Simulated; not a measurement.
# N on a two-dimensional sheet of GaAs of the honeycomb type: an adsorbate along a line and in height, part 2 of 2

A grid of calculations on N on a two-dimensional sheet of GaAs of the honeycomb type (2 atoms of substrate and one adsorbate in a 1 × 1 cell), to see where the energy is lowest and how it rises around there.

DFT PBE+D3(BJ), scalar-relativistic, plane waves, PAW. The steps go on from the part before.

## (7) Point (1.34 Å, 1.69 Å)

Input file input.yaml:

```yaml
crystal:
  lattice:
    - [4.0241507487, 0.0, 0.0]
    - [-2.0120753743, 3.485016777, 0.0]
    - [0.0, 0.0, 17.5876032423]
  atoms:
    - { symbol: Ga, position: [0.3333333333, 0.6666666667, 0.2608430028] }
    - { symbol: As, position: [0.6666666667, 0.3333333333, 0.2274329222] }
    - { symbol: "N", position: [0.6666666667, 0.6666666667, 0.3569334125], spin: 3.0 }
basis:
  ecutwfc: 420
kpoints:
  mp_grid: { grid: [9, 9, 1] }
hamiltonian:
  xc: pbe
  pseudopotentials: { kind: paw, paw: { folder: soft_1 } }
  dispersion: d3bj
scf:
  occupations: { method: gaussian, width: 0.05 }
output:
  forces: true
  eigenvalues: true
  populations: true
magnetization:
  spin_polarized: true
efield:
  axis: 3
  dipole_correction: true
  ramp_width: 0.04
```

The run is started by

```
dft run input.yaml --threads 1 --pin off --max-ram 3072MiB --backend cpu --events-out ev --progress --plain --runs-dir out
```

Log (excerpt; [...] marks lines left out):

```text
[...]
SCF converged after 22 iterations
Magnetization: 1.0000 μB (17.0000 up, 16.0000 down)
Absolute magnetization: 1.5260 μB (∫|ρ↑−ρ↓|, with the PAW one-centre terms)
Spin contamination: 0.1179 ħ² per cell (⟨S²⟩ above its minimum at these occupations)
Per-site moments (μB) at R_I (Å): [(-0.004999475121698191, 0.8900264571398638), (-0.08924006788852466, 0.9885558255471409), (0.9598572827950608, 0.8900264571398638)]
Free energy (F): -9019.202560 eV
[...]
E sigma→0 (E₀):  -9019.202560 eV
Entropy (-TS):   -0.000000 eV (-0.000 meV/atom)
Fermi energy:    -2.674047 eV
Dipole field:    D = -0.135136 V/Å  (p = -0.184202 e·Å, saw-weighted, corrected)
Work function:   Φ+ = 6.6405 eV   Φ− = 4.2638 eV
Levels:          The Fermi level and band energies are counted from a zero that moves with the ramp; work functions are not
[...]
--- Forces (eV/Å), atoms counted from 1 ---
  atom   1  Ga     0.46002494     0.20635993     2.22627602
  atom   2  As     0.20900013     0.62301156     0.46196240
  atom   3  N     -0.66902572    -0.82935657    -2.68820933
[...]
--- Band table (eV; the first three rows and the last of 82) ---
  k-point 0 ↑: bands = ["-38.3506", "-38.3355", "-38.3141", "-38.2588", "-38.2496", "-17.5797", "-17.5322", "-17.5094", "-17.4725", "-17.3823", "-16.2922", "-14.0274", "-5.9262", "-4.5868", "-4.2670", "-4.0317", "-3.3619", "-2.2034", "-1.7063", "1.1703", "1.8053", "1.8974"]
[...]
--- Löwdin populations: 3 sites ---
  site symbol       q [e]    m [muB]
     0     Ga     12.7122    -0.0284
     1     As     14.9306    -0.2375
     2      N      5.2623     1.2635
  spilling = 0.002877 (of n_electrons = 33.000000)
```

It took 78 s on 1 thread of Arm Neoverse V2, shared host; peak memory 0.64 GiB.

This gives gap on the mesh 0.32 eV (a mesh can miss band crossings, so it may be none); dipole along +c -0.184 e·Å per cell.

## (8) The run at (1.34 Å, 2.49 Å)

input.yaml, as its differences from that of step 7:

```diff
@@ -8,3 +8,3 @@
     - { symbol: As, position: [0.6666666667, 0.3333333333, 0.2274329222] }
-    - { symbol: "N", position: [0.6666666667, 0.6666666667, 0.3569334125], spin: 3.0 }
+    - { symbol: "N", position: [0.6666666667, 0.6666666667, 0.4024199969], spin: 3.0 }
 basis:
```

The run is started by

```
dft run input.yaml --threads 1 --pin off --max-ram 3072MiB --backend cpu --events-out ev --progress --plain --runs-dir out
```

Log (excerpt; [...] marks lines left out):

```text
Warning: RAYON_NUM_THREADS=1 ignored (pool sized by the plan → 1); use --threads N
[...]
[... 5 set-up lines as earlier in the session ...]
[...]
Crystal: 3 atoms, lattice volume = 246.653 Å³
Basis set: ecut = 420 eV, 4883 PW (Γ), exchange–correlation on 54×54×240 points (8 copies of the dense FFT grid, shifted against one another)
Bands: 22, of which v1, the nominal top of the filled ones, is band 17 counted from 1 (16 counted from 0)
[... 1 set-up line as earlier in the session ...]
k-points: 41 of 81 (time reversal used)
[...]
Starting moments: Σ|m| = 3 μB on 1 of 3 sites
[...]
Per-site moments (μB) at R_I (Å): [(-0.0012097225918371196, 0.9885558255471409), (0.10128971431457126, 0.9885558255471409), (2.5113583208855674, 1.1666831592678522)]
Free energy (F): -9018.351532 eV
[...]
E sigma→0 (E₀):  -9018.351532 eV
Fermi energy:    -2.707450 eV
Dipole field:    D = -0.029568 V/Å  (p = -0.040304 e·Å, saw-weighted, corrected)
Work function:   Φ+ = 5.8022 eV   Φ− = 5.2822 eV
Levels:          The Fermi level and band energies are counted from a zero that moves with the ramp; work functions are not
[...]
--- Forces (eV/Å), atoms counted from 1 ---
  atom   1  Ga     0.10665208     0.01871239     0.38883291
  atom   2  As     0.04646707    -0.06370508    -0.12086440
  atom   3  N     -0.15311169     0.04496768    -0.26794411
[...]
--- Band table (eV; the first three rows and the last of 82) ---
[... band rows left out ...]
[...]
--- Löwdin populations: 3 sites ---
  site symbol       q [e]    m [muB]
     0     Ga     12.8124    -0.0484
     1     As     15.0559     0.2467
     2      N      5.0621     2.8011
  spilling = 0.002112 (of n_electrons = 33.000000)
```

Run time: 51 s. Hardware: 1 thread of Arm Neoverse V2, shared host; peak memory 0.63 GiB.

This gives gap on the mesh 0.42 eV (a mesh can miss band crossings, so it may be none); dipole along +c -0.040 e·Å per cell.

## (9) Point (1.34 Å, 3.69 Å)

input.yaml, as its differences from that of step 8:

```diff
@@ -8,3 +8,3 @@
     - { symbol: As, position: [0.6666666667, 0.3333333333, 0.2274329222] }
-    - { symbol: "N", position: [0.6666666667, 0.6666666667, 0.4024199969], spin: 3.0 }
+    - { symbol: "N", position: [0.6666666667, 0.6666666667, 0.4706498736], spin: 3.0 }
 basis:
```

The run is started by

```
dft run input.yaml --threads 1 --pin off --max-ram 3072MiB --backend cpu --events-out ev --progress --plain --runs-dir out
```

Log (excerpt; [...] marks lines left out):

```text
[...]
this state was not tested for a lower state beside it, because the mixer in use, unlike msr1, does not test its closes by its own steps (another_mixer; see scf.mixing.algorithm and scf.lower_state_search)
SCF converged after 14 iterations
Magnetization: 3.0000 μB (18.0000 up, 15.0000 down)
Absolute magnetization: 3.0155 μB (∫|ρ↑−ρ↓|, with the PAW one-centre terms)
Spin contamination: 0.0031 ħ² per cell (⟨S²⟩ above its minimum at these occupations)
Per-site moments (μB) at R_I (Å): [(-0.00036291467678536526, 0.9885558255471409), (0.014717619000676209, 0.9885558255471409), (2.899586131809101, 1.6195765944075031)]
Free energy (F): -9018.151183 eV
[...]
E sigma→0 (E₀):  -9018.151183 eV
Fermi energy:    -2.319254 eV
Dipole field:    D = 0.016906 V/Å  (p = 0.023045 e·Å, saw-weighted, corrected)
Work function:   Φ+ = 4.9897 eV   Φ− = 5.2870 eV
Levels:          The Fermi level and band energies are counted from a zero that moves with the ramp; work functions are not
[...]
--- Forces (eV/Å), atoms counted from 1 ---
  atom   1  Ga     0.00545024     0.00097743     0.06719121
  atom   2  As    -0.00073878    -0.00010695     0.01616870
  atom   3  N     -0.00470816    -0.00087086    -0.08337633
[...]
--- Band table (eV; the first three rows and the last of 82) ---
  k-point 0 ↑: bands = ["-37.1053", "-37.1051", "-37.0723", "-37.0720", "-37.0693", "-17.2665", "-17.0324", "-16.9327", "-16.9324", "-16.8731", "-16.8728", "-13.7278", "-5.8145", "-5.4130", "-5.4044", "-4.9626", "-2.6850", "-2.6845", "-1.3651", "1.0652", "2.1370", "2.4855"]
[...]
--- Löwdin populations: 3 sites ---
  site symbol       q [e]    m [muB]
     0     Ga     12.8431    -0.0148
     1     As     15.0871     0.0364
     2      N      5.0045     2.9773
  spilling = 0.001979 (of n_electrons = 33.000000)
```

Wall time 56 s (1 thread of Arm Neoverse V2, shared host); peak memory 0.63 GiB.

This gives gap on the mesh 0.54 eV (a mesh can miss band crossings, so it may be none); dipole along +c 0.023 e·Å per cell.

## (10) Energy over the grid

26 points were computed, 13 more follow by symmetry, and 9 have no value (skipped by design, atoms too close, or no result). Energies in eV, from the lowest computed point:

```tsv
height of N3 above the plane of Ga1 (Å) ↓, position of N3 along the first surface vector, from above Ga1 (Å) →	0.00	0.67	1.34	2.01	2.68	3.35
3.69	2.23	2.23	2.24	2.24	2.24	2.23
2.99	2.10	2.12	2.15	2.16	2.15	2.12
2.49	1.83	1.91	2.04	2.09	2.04	1.91
2.09	1.53	1.65	1.92	2.05	1.92	1.65
1.69	1.93	1.31	1.19	1.61	1.19	1.31
1.28	–	4.31	0.36	0.63	0.36	4.31
0.88	–	–	0.67	0.00	0.67	–
0.47	–	–	–	1.14	–	–
```

Geometry at the lowest point:

```xyz
3
Lattice="4.024 0.000 0.000 -2.012 3.485 0.000 0.000 0.000 17.588" Properties=species:S:1:pos:R:3 pbc="T T T"
Ga    0.000    2.323    4.588
As    2.012    1.162    4.000
N     2.012    2.323    5.468
```

The band gap on the k-mesh (eV) at each point:

```
height of N3 above the plane of Ga1 (Å) ↓, position of N3 along the first surface vector, from above Ga1 (Å) →  0.00  0.67  1.34  2.01  2.68  3.35
                                                                                                          3.69  0.54  0.52  0.54  0.56  0.54  0.52
                                                                                                          2.99  0.48  0.58  0.69  0.72  0.69  0.58
                                                                                                          2.49  0.00  0.20  0.42  0.49  0.42  0.20
                                                                                                          2.09  0.09  0.00  0.00  0.00  0.00  0.00
                                                                                                          1.69  0.00  0.33  0.32  0.00  0.32  0.33
                                                                                                          1.28     –  0.15  0.00  0.00  0.00  0.15
                                                                                                          0.88     –     –  0.00  0.00  0.00     –
                                                                                                          0.47     –     –     –  0.00     –     –
```

## (11) Results

What follows sums up all 2 parts.

| quantity | value |
| --- | --- |
| lowest point | (2.01 Å, 0.88 Å) [nearest 1 As at 1.87 Å] |
| highest computed point (blank points may lie higher) | (0.67 Å, 1.28 Å), 4.31 eV above the lowest |
| band gap on the k-mesh (eV) | 0.00 at (0.00 Å, 1.69 Å) to 0.72 at (2.01 Å, 2.99 Å); 0.00 at the lowest point |
| time for all points | 22 min on 1 thread, shared host |

What this shows: The lowest computed point is at (2.01 Å, 0.88 Å) [nearest 1 As at 1.87 Å]. The highest computed point, (0.67 Å, 1.28 Å) [nearest 1 Ga at 1.45 Å], lies 4.31 eV above the lowest. Between some neighbouring points the energy changes steeply, from close contacts of the rigid frames or a change of state; the map doesn't tell which. The host is rigid and the atom is kept to this plane, so wells and barriers of the map are not those of diffusion. The gap on the mesh closes on part of the grid.

The gaps are Kohn-Sham values of a semilocal functional, not quasiparticle or optical gaps. Such gaps usually fall short of the measured ones.
